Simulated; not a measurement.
# CH₄GeTe with the probe H2O: a probe moved round a molecule

A grid of calculations on CH₄GeTe (SMILES [CH2]1[GeH2][Te]1) with the probe H2O, to see where the energy is lowest and how it rises around there.

Computed with an electronic-structure code. Level: RKS PBE0-D4/def2-SVPD.

### 1 Where the work starts

SMILES `[CH2]1[GeH2][Te]1`, 7 atoms, charge 0, spin multiplicity 1.

Atoms are counted from 1 here; the program's logs count them from 0.

Bond lengths: C1–Ge2 1.944 Å, C1–Te3 2.263 Å, C1–H4 1.101 Å, C1–H5 1.101 Å, Ge2–Te3 2.552 Å, Ge2–H6 1.541 Å, Ge2–H7 1.541 Å. Angles: Ge2–C1–Te3 74.2°, Ge2–C1–H4 118.6°, Ge2–C1–H5 118.6°, Te3–C1–H4 111.9°, Te3–C1–H5 112.0°, H4–C1–H5 114.4°, C1–Ge2–Te3 58.6°, C1–Ge2–H6 118.1°, C1–Ge2–H7 117.9°, Te3–Ge2–H6 117.4°, Te3–Ge2–H7 117.5°, H6–Ge2–H7 115.5°, C1–Te3–Ge2 47.2°.

As a file:

```xyz
7
charge 0, multiplicity 1
C    -0.7156   -0.5963   -0.3229
Ge    0.7745    0.3861    0.4482
Te   -0.6920    1.4081   -1.3730
H    -0.4987   -1.4249   -1.0145
H    -1.6250   -0.7340    0.2818
H     0.6172    0.9370    1.8786
H     2.2010   -0.0440    0.0562
```

This geometry comes from a loose relaxation at PBE in a small basis, which is not shown.

### 2 Geometry optimisation

Contents of input.yaml:

```yaml
crystal:
  periodic: [false, false, false]
  atoms:
    - { symbol: C, position_ang: [-0.71563, -0.596335, -0.322902] }
    - { symbol: Ge, position_ang: [0.77449, 0.386081, 0.448217] }
    - { symbol: Te, position_ang: [-0.692001, 1.408149, -1.373029] }
    - { symbol: H, position_ang: [-0.498703, -1.42486, -1.014507] }
    - { symbol: H, position_ang: [-1.625039, -0.733967, 0.281754] }
    - { symbol: H, position_ang: [0.617154, 0.936981, 1.878588] }
    - { symbol: H, position_ang: [2.201029, -0.04395, 0.05618] }
basis:
  gaussian: { orbitals: def2-SVPD }
hamiltonian:
  xc: pbe0
  dispersion: d4
output:
  forces: true
relax:
  f_tol: 0.003
  max_steps: 120
```

Launch:

```
$ dft run input.yaml --threads 1 --pin off --max-ram 2560MiB --backend cpu --events-out ev --progress --plain --runs-dir out
```

The log of the run, cut to the lines that bear on the results:

```text
Warning: RAYON_NUM_THREADS=1 ignored (pool sized by the plan → 1); use --threads N
[...]
Functional definition: PBE0
[...]
1451 factors; integrals over basis functions are off by at most 2.0e-4 eV
[...]
mean field -64897.21954174 eV, -2384.9288292436 hartree, gradient 3.3e-5 eV, S^2 0.000000; 0 other end points of the search recorded, 0 dependent functions left out
[...]
reference -64897.21958652 eV, -2384.9288308893 hartree; 33, 33 occupied and 92, 92 virtual orbitals, 1451 factors
relax step   1: F+E_penalty+E_count = -64897.36237367 eV  Δ(F+E_penalty+E_count) = +0.000e0 eV  max|allowed force component| = 3.147e-1 eV/Å  Δτ_max = 0.0000 Å  (26 SCF iters, accepted)
[...]
relax step   5: F+E_penalty+E_count = -64897.37560669 eV  Δ(F+E_penalty+E_count) = -1.649e-5 eV  max|allowed force component| = 9.037e-3 eV/Å  Δτ_max = 0.0018 Å  (24 SCF iters, accepted)
[...]
relax step   6: F+E_penalty+E_count = -64897.37561049 eV  Δ(F+E_penalty+E_count) = -3.797e-6 eV  max|allowed force component| = 3.314e-4 eV/Å  Δτ_max = 0.0005 Å  (21 SCF iters, accepted)
1451 factors; integrals over basis functions are off by at most 2.1e-4 eV
mean field -64897.23230653 eV, -2384.9292983409 hartree, gradient 1.4e-5 eV, S^2 0.000000; 1 other end points of the search recorded, 0 dependent functions left out
[...]
reference -64897.23235106 eV, -2384.9292999774 hartree; 33, 33 occupied and 92, 92 virtual orbitals, 1451 factors
Total energy: -64897.37565502 eV, -2384.9345663007 hartree
Atom 0 at    -0.710801    -0.588737    -0.322333 Å, force     0.000331     0.000074     0.000095 eV/Å
Atom 1 at     0.769162     0.381584     0.445315 Å, force    -0.000305     0.000002    -0.000110 eV/Å
Atom 2 at    -0.684439     1.391838    -1.359528 Å, force     0.000072     0.000044    -0.000047 eV/Å
Atom 3 at    -0.496057    -1.414344    -1.005827 Å, force    -0.000230     0.000046    -0.000008 eV/Å
Atom 4 at    -1.613332    -0.726700     0.278755 Å, force     0.000178    -0.000129     0.000009 eV/Å
Atom 5 at     0.611715     0.928409     1.863581 Å, force    -0.000058     0.000060     0.000106 eV/Å
Atom 6 at     2.185052    -0.039951     0.054339 Å, force     0.000011    -0.000097    -0.000046 eV/Å
Dipole moment:     0.132847    -0.246156     0.247280 e Å
```

It took 1.7 min on 1 thread of Arm Neoverse N1, shared host; peak memory 0.34 GiB.

Step by step:

```tsv
step	energy from step 1 (eV)	largest force component (eV/Å)
1	0.0000	0.3147
2	-0.0086	0.2403
3	-0.0128	0.0391
4	-0.0132	0.0144
5	-0.0132	0.0090
6	-0.0132	0.0003
```

Close pairs (by a distance rule), those that changed most:

```tsv
bond	before (Å)	after (Å)	change (Å)
C1–Te3	2.263	2.236	-0.027
Ge2–Te3	2.552	2.528	-0.024
C1–Ge2	1.944	1.929	-0.015
Ge2–H6	1.541	1.528	-0.013
Ge2–H7	1.541	1.528	-0.012
C1–H4	1.101	1.093	-0.008
C1–H5	1.101	1.093	-0.008
```

### 3 Reference run: H2O, relaxed

Contents of input.yaml:

```yaml
crystal:
  periodic: [false, false, false]
  atoms:
    - { symbol: O, position_ang: [0.0, 0.0, -0.00315] }
    - { symbol: H, position_ang: [0.768782, 0.0, 0.591575] }
    - { symbol: H, position_ang: [-0.768782, 0.0, 0.591575] }
basis:
  gaussian: { orbitals: def2-SVPD }
hamiltonian:
  xc: pbe0
  dispersion: d4
output:
  forces: true
relax:
  f_tol: 0.003
  max_steps: 120
```

Launch:

```
$ dft run input.yaml --threads 1 --pin off --max-ram 2560MiB --backend cpu --events-out ev --progress --plain --runs-dir out
```

The log of the run, cut to the lines that bear on the results:

```text
Warning: RAYON_NUM_THREADS=1 ignored (pool sized by the plan → 1); use --threads N
[...]
[... 1 set-up line as earlier in the session ...]
[...]
313 factors; their error is unknown
[...]
mean field -2076.10453885 eV, -76.2954345685 hartree, gradient 1.1e-5 eV, S^2 0.000000; 0 other end points of the search recorded, 0 dependent functions left out
[...]
reference -2076.10456230 eV, -76.2954354301 hartree; 5, 5 occupied and 34, 34 virtual orbitals, 313 factors
relax step   1: F+E_penalty+E_count = -2076.10883475 eV  Δ(F+E_penalty+E_count) = +0.000e0 eV  max|allowed force component| = 6.992e-1 eV/Å  Δτ_max = 0.0000 Å  (23 SCF iters, accepted)
[...]
relax step   3: F+E_penalty+E_count = -2076.11515329 eV  Δ(F+E_penalty+E_count) = -4.284e-4 eV  max|allowed force component| = 2.844e-2 eV/Å  Δτ_max = 0.0021 Å  (26 SCF iters, accepted)
[...]
relax step   4: F+E_penalty+E_count = -2076.11520535 eV  Δ(F+E_penalty+E_count) = -5.206e-5 eV  max|allowed force component| = 5.422e-4 eV/Å  Δτ_max = 0.0015 Å  (26 SCF iters, accepted)
313 factors; their error is unknown
mean field -2076.11094621 eV, -76.2956700346 hartree, gradient 8.0e-6 eV, S^2 0.000000; 1 other end points of the search recorded, 0 dependent functions left out
[...]
reference -2076.11096967 eV, -76.2956708969 hartree; 5, 5 occupied and 34, 34 virtual orbitals, 313 factors
Total energy: -2076.11522881 eV, -76.2958274174 hartree
Atom 0 at     0.000000    -0.000000     0.003955 Å, force    -0.000000     0.000000     0.000542 eV/Å
Atom 1 at     0.762903    -0.000000     0.588023 Å, force     0.000285     0.000000    -0.000271 eV/Å
Atom 2 at    -0.762903     0.000000     0.588023 Å, force    -0.000285    -0.000000    -0.000271 eV/Å
Dipole moment:     0.000000    -0.000000     0.393723 e Å
```

Wall time 2.4 s (1 thread of Arm Neoverse N1, shared host); peak memory 0.08 GiB.

The steps of the relaxation:

```tsv
step	energy from step 1 (eV)	largest force component (eV/Å)
1	0.0000	0.6992
2	-0.0059	0.2059
3	-0.0063	0.0284
4	-0.0064	0.0005
```

Close pairs (by a distance rule), those that changed most:

```tsv
bond	before (Å)	after (Å)	change (Å)
O1–H2	0.972	0.961	-0.011
O1–H3	0.972	0.961	-0.011
```

### 4 Setting up the map

The probe is moved over a plane parallel to the molecule's main plane, 3.59 Å above it (x and y are the axes of that plane, centred on the molecule).

The axes are (1) x of the probe's O atom: 9 values from −2.64 Å; (2) y of the probe's O atom: 9 values from −2.64 Å.

Nothing else is relaxed (molecule and probe rigid, the probe upright with O nearest the plane). Energies count from molecule and probe far apart, each relaxed in its own basis (no counterpoise correction). Points are written as (first, second).

The probe H2O moves over a plane: parallel to the molecule's main plane, 3.59 Å above it. The molecule is turned into the frame of its main axes, as the inputs below show.

Below, 3 of the grid's runs; all are launched alike.

### 5 Grid point (0.66 Å, −0.66 Å)

Contents of input.yaml:

```yaml
crystal:
  periodic: [false, false, false]
  atoms:
    - { symbol: C, position_ang: [0.365649, -1.045953, 0.0] }
    - { symbol: Ge, position_ang: [1.059949, 0.753781, 0.0] }
    - { symbol: Te, position_ang: [-1.425598, 0.292172, 0.0] }
    - { symbol: H, position_ang: [0.439824, -1.634637, -0.918071] }
    - { symbol: H, position_ang: [0.439716, -1.634697, 0.918041] }
    - { symbol: H, position_ang: [1.67659, 1.286179, 1.292901] }
    - { symbol: H, position_ang: [1.676546, 1.286195, -1.29292] }
    - { symbol: O, position_ang: [0.66, -0.66, 3.59] }
    - { symbol: H, position_ang: [-0.102903, -0.66, 4.174068] }
    - { symbol: H, position_ang: [1.422903, -0.66, 4.174068] }
basis:
  gaussian: { orbitals: def2-SVPD }
hamiltonian:
  xc: pbe0
  dispersion: d4
output:
  forces: true
```

Launch:

```
$ dft run input.yaml --threads 1 --pin off --max-ram 2560MiB --backend cpu --events-out ev --progress --plain --runs-dir out
```

The log of the run, cut to the lines that bear on the results:

```text
Warning: RAYON_NUM_THREADS=1 ignored (pool sized by the plan → 1); use --threads N
[...]
[... 1 set-up line as earlier in the session ...]
[...]
1707 factors; integrals over basis functions are off by at most 1.2e-3 eV
[...]
mean field -66973.41119062 eV, -2461.2274650469 hartree, gradient 3.4e-5 eV, S^2 0.000000; 0 other end points of the search recorded, 0 dependent functions left out
[...]
reference -66973.41124234 eV, -2461.2274669474 hartree; 38, 38 occupied and 126, 126 virtual orbitals, 1707 factors
Total energy: -66973.59354985 eV, -2461.2341666248 hartree
Atom 0 at     0.365649    -1.045953     0.000000 Å, force     0.017343    -0.036355    -0.022756 eV/Å
Atom 1 at     1.059949     0.753781     0.000000 Å, force     0.018545    -0.060601     0.132663 eV/Å
Atom 2 at    -1.425598     0.292172     0.000000 Å, force    -0.020242    -0.009963    -0.013348 eV/Å
Atom 3 at     0.439824    -1.634637    -0.918071 Å, force    -0.019968     0.023928    -0.022128 eV/Å
Atom 4 at     0.439716    -1.634697     0.918041 Å, force     0.005482     0.075352     0.058614 eV/Å
Atom 5 at     1.676590     1.286179     1.292901 Å, force    -0.013243     0.005623    -0.027342 eV/Å
Atom 6 at     1.676546     1.286195    -1.292920 Å, force    -0.007415     0.007463    -0.030464 eV/Å
Atom 7 at     0.660000    -0.660000     3.590000 Å, force     0.064709    -0.023065    -0.026322 eV/Å
Atom 8 at    -0.102903    -0.660000     4.174068 Å, force    -0.041841     0.024873    -0.049775 eV/Å
Atom 9 at     1.422903    -0.660000     4.174068 Å, force    -0.003370    -0.007256     0.000859 eV/Å
Dipole moment:     0.401726    -0.086420     0.475978 e Å
```

Wall time 25 s (1 thread of Arm Neoverse N1, shared host); peak memory 0.46 GiB.

On the map this point reads −9.9 kJ/mol.

### 6 Point (−2.64 Å, −2.64 Å)

input.yaml, as its differences from that of step 5:

```diff
@@ -10,5 +10,5 @@
     - { symbol: H, position_ang: [1.676546, 1.286195, -1.29292] }
-    - { symbol: O, position_ang: [0.66, -0.66, 3.59] }
-    - { symbol: H, position_ang: [-0.102903, -0.66, 4.174068] }
-    - { symbol: H, position_ang: [1.422903, -0.66, 4.174068] }
+    - { symbol: O, position_ang: [-2.64, -2.64, 3.59] }
+    - { symbol: H, position_ang: [-3.402903, -2.64, 4.174068] }
+    - { symbol: H, position_ang: [-1.877097, -2.64, 4.174068] }
 basis:
```

Launch:

```
$ dft run input.yaml --threads 1 --pin off --max-ram 2560MiB --backend cpu --events-out ev --progress --plain --runs-dir out
```

The log of the run, cut to the lines that bear on the results:

```text
Warning: RAYON_NUM_THREADS=1 ignored (pool sized by the plan → 1); use --threads N
[...]
[... 1 set-up line as earlier in the session ...]
[...]
1707 factors; integrals over basis functions are off by at most 1.2e-3 eV
[...]
mean field -66973.33380701 eV, -2461.2246212516 hartree, gradient 3.1e-5 eV, S^2 0.000000; 0 other end points of the search recorded, 0 dependent functions left out
[...]
reference -66973.33386112 eV, -2461.2246232398 hartree; 38, 38 occupied and 126, 126 virtual orbitals, 1707 factors
Total energy: -66973.49031895 eV, -2461.2303729592 hartree
Atom 0 at     0.365649    -1.045953     0.000000 Å, force    -0.007828     0.007337     0.014364 eV/Å
Atom 1 at     1.059949     0.753781     0.000000 Å, force    -0.041398     0.004584    -0.028034 eV/Å
Atom 2 at    -1.425598     0.292172     0.000000 Å, force     0.032935    -0.009640     0.017930 eV/Å
Atom 3 at     0.439824    -1.634637    -0.918071 Å, force    -0.001463    -0.000020     0.002149 eV/Å
Atom 4 at     0.439716    -1.634697     0.918041 Å, force    -0.016658    -0.006018    -0.001359 eV/Å
Atom 5 at     1.676590     1.286179     1.292901 Å, force     0.009992     0.002930     0.004173 eV/Å
Atom 6 at     1.676546     1.286195    -1.292920 Å, force     0.018971     0.002796     0.000877 eV/Å
Atom 7 at    -2.640000    -2.640000     3.590000 Å, force     0.013971    -0.024844    -0.000892 eV/Å
Atom 8 at    -3.402903    -2.640000     4.174068 Å, force     0.000594     0.007725    -0.006941 eV/Å
Atom 9 at    -1.877097    -2.640000     4.174068 Å, force    -0.009116     0.015149    -0.002268 eV/Å
Dipole moment:     0.322867    -0.085083     0.409997 e Å
```

It took 25 s on 1 thread of Arm Neoverse N1, shared host; peak memory 0.45 GiB.

On the map this point reads 0.05 kJ/mol.

### 7 The run at (2.64 Å, −0.66 Å)

input.yaml, as its differences from that of step 6:

```diff
@@ -10,5 +10,5 @@
     - { symbol: H, position_ang: [1.676546, 1.286195, -1.29292] }
-    - { symbol: O, position_ang: [-2.64, -2.64, 3.59] }
-    - { symbol: H, position_ang: [-3.402903, -2.64, 4.174068] }
-    - { symbol: H, position_ang: [-1.877097, -2.64, 4.174068] }
+    - { symbol: O, position_ang: [2.64, -0.66, 3.59] }
+    - { symbol: H, position_ang: [1.877097, -0.66, 4.174068] }
+    - { symbol: H, position_ang: [3.402903, -0.66, 4.174068] }
 basis:
```

Launch:

```
$ dft run input.yaml --threads 1 --pin off --max-ram 2560MiB --backend cpu --events-out ev --progress --plain --runs-dir out
```

The log of the run, cut to the lines that bear on the results:

```text
Warning: RAYON_NUM_THREADS=1 ignored (pool sized by the plan → 1); use --threads N
[...]
[... 1 set-up line as earlier in the session ...]
[...]
1707 factors; integrals over basis functions are off by at most 1.2e-3 eV
[...]
mean field -66973.39316630 eV, -2461.2268026653 hartree, gradient 3.2e-5 eV, S^2 0.000000; 0 other end points of the search recorded, 0 dependent functions left out
[...]
reference -66973.39322032 eV, -2461.2268046502 hartree; 38, 38 occupied and 126, 126 virtual orbitals, 1707 factors
Total energy: -66973.55886457 eV, -2461.2328919643 hartree
Atom 0 at     0.365649    -1.045953     0.000000 Å, force     0.003487     0.005445    -0.015385 eV/Å
Atom 1 at     1.059949     0.753781     0.000000 Å, force     0.092929    -0.024816     0.112389 eV/Å
Atom 2 at    -1.425598     0.292172     0.000000 Å, force    -0.050147    -0.005424    -0.006261 eV/Å
Atom 3 at     0.439824    -1.634637    -0.918071 Å, force    -0.012817     0.003135    -0.002736 eV/Å
Atom 4 at     0.439716    -1.634697     0.918041 Å, force     0.030823     0.023783     0.006269 eV/Å
Atom 5 at     1.676590     1.286179     1.292901 Å, force    -0.020391    -0.009647    -0.027799 eV/Å
Atom 6 at     1.676546     1.286195    -1.292920 Å, force    -0.015218    -0.002002    -0.028374 eV/Å
Atom 7 at     2.640000    -0.660000     3.590000 Å, force    -0.011306     0.004677    -0.027969 eV/Å
Atom 8 at     1.877097    -0.660000     4.174068 Å, force    -0.013575     0.005990     0.000761 eV/Å
Atom 9 at     3.402903    -0.660000     4.174068 Å, force    -0.003786    -0.001140    -0.010894 eV/Å
Dipole moment:     0.444301    -0.071849     0.435388 e Å
```

It took 25 s on 1 thread of Arm Neoverse N1, shared host; peak memory 0.46 GiB.

On the map this point reads −6.6 kJ/mol.

### 8 Energy over the grid

81 points were computed. Energies in kJ/mol, from molecule and probe far apart, each relaxed in its own basis (no counterpoise correction):

| y of the probe's O atom (Å) ↓, x of the probe's O atom (Å) → | −2.64 | −1.98 | −1.32 | −0.66 | 0.00 | 0.66 | 1.32 | 1.98 | 2.64 |
| --- | --- | --- | --- | --- | --- | --- | --- | --- | --- |
| 2.64 | 0.6 | 1.0 | 0.7 | −0.7 | −2.7 | −4.5 | −5.7 | −6.3 | −5.8 |
| 1.98 | 1.2 | 2.3 | 2.0 | −0.2 | −3.2 | −5.1 | −5.9 | −6.6 | −6.7 |
| 1.32 | 2.2 | 4.2 | 4.0 | 0.7 | −3.6 | −5.6 | −5.6 | −6.2 | −6.9 |
| 0.66 | 3.1 | 5.7 | 5.4 | 0.9 | −4.5 | −7.1 | −6.9 | −6.8 | −6.9 |
| 0.00 | 3.1 | 5.5 | 4.7 | −0.2 | −5.9 | −9.0 | −9.0 | −8.0 | −6.9 |
| −0.66 | 2.2 | 3.5 | 2.2 | −2.2 | −7.2 | −9.9 | −9.9 | −8.4 | −6.6 |
| −1.32 | 1.1 | 1.3 | −0.5 | −4.1 | −7.8 | −9.8 | −9.5 | −7.8 | −5.7 |
| −1.98 | 0.4 | −0.1 | −2.0 | −4.9 | −7.7 | −9.0 | −8.5 | −6.7 | −4.7 |
| −2.64 | 0.1 | −0.6 | −2.2 | −4.6 | −6.7 | −7.6 | −6.9 | −5.3 | −3.7 |

The largest force on an atom (eV/Å) at each point:

```tsv
y of the probe's O atom (Å) ↓, x of the probe's O atom (Å) →	−2.64	−1.98	−1.32	−0.66	0.00	0.66	1.32	1.98	2.64
2.64	0.06	0.08	0.09	0.10	0.11	0.15	0.19	0.19	0.16
1.98	0.08	0.10	0.11	0.11	0.13	0.18	0.23	0.23	0.20
1.32	0.09	0.12	0.13	0.12	0.14	0.20	0.25	0.25	0.21
0.66	0.10	0.13	0.17	0.14	0.13	0.19	0.24	0.24	0.20
0.00	0.11	0.14	0.18	0.15	0.13	0.17	0.21	0.21	0.18
−0.66	0.10	0.12	0.13	0.13	0.11	0.15	0.17	0.17	0.15
−1.32	0.09	0.10	0.09	0.10	0.11	0.12	0.13	0.13	0.12
−1.98	0.07	0.07	0.07	0.09	0.10	0.09	0.10	0.10	0.09
−2.64	0.05	0.05	0.06	0.08	0.08	0.07	0.07	0.07	0.06
```

### 9 What came out

| quantity | value |
| --- | --- |
| lowest point | (0.66 Å, −0.66 Å), −9.9 kJ/mol |
| highest computed point | (−1.98 Å, 0.66 Å), 15.6 kJ/mol above the lowest |
| largest force on an atom (eV/Å) | 0.05 at (−2.64 Å, −2.64 Å) to 0.25 at (1.32 Å, 1.32 Å); 0.15 at the lowest point |
| time for the whole task | 37 min on 1 thread, shared host |

In words: The lowest computed point is at (0.66 Å, −0.66 Å), −9.9 kJ/mol from molecule and probe far apart, each relaxed in its own basis (no counterpoise correction). The grid is coarse, so the lowest point of the scanned range may lie between grid points; coordinates that were held can hide deeper minima. The grid shows no well of another kind. The highest computed point, (−1.98 Å, 0.66 Å), lies 15.6 kJ/mol above the lowest. Near the minimum the curvatures are about 0.027 and 0.055 eV/Å² along the soft and the stiff direction. No counterpoise correction was made, so wells between separate parts tend to come out somewhat too deep.
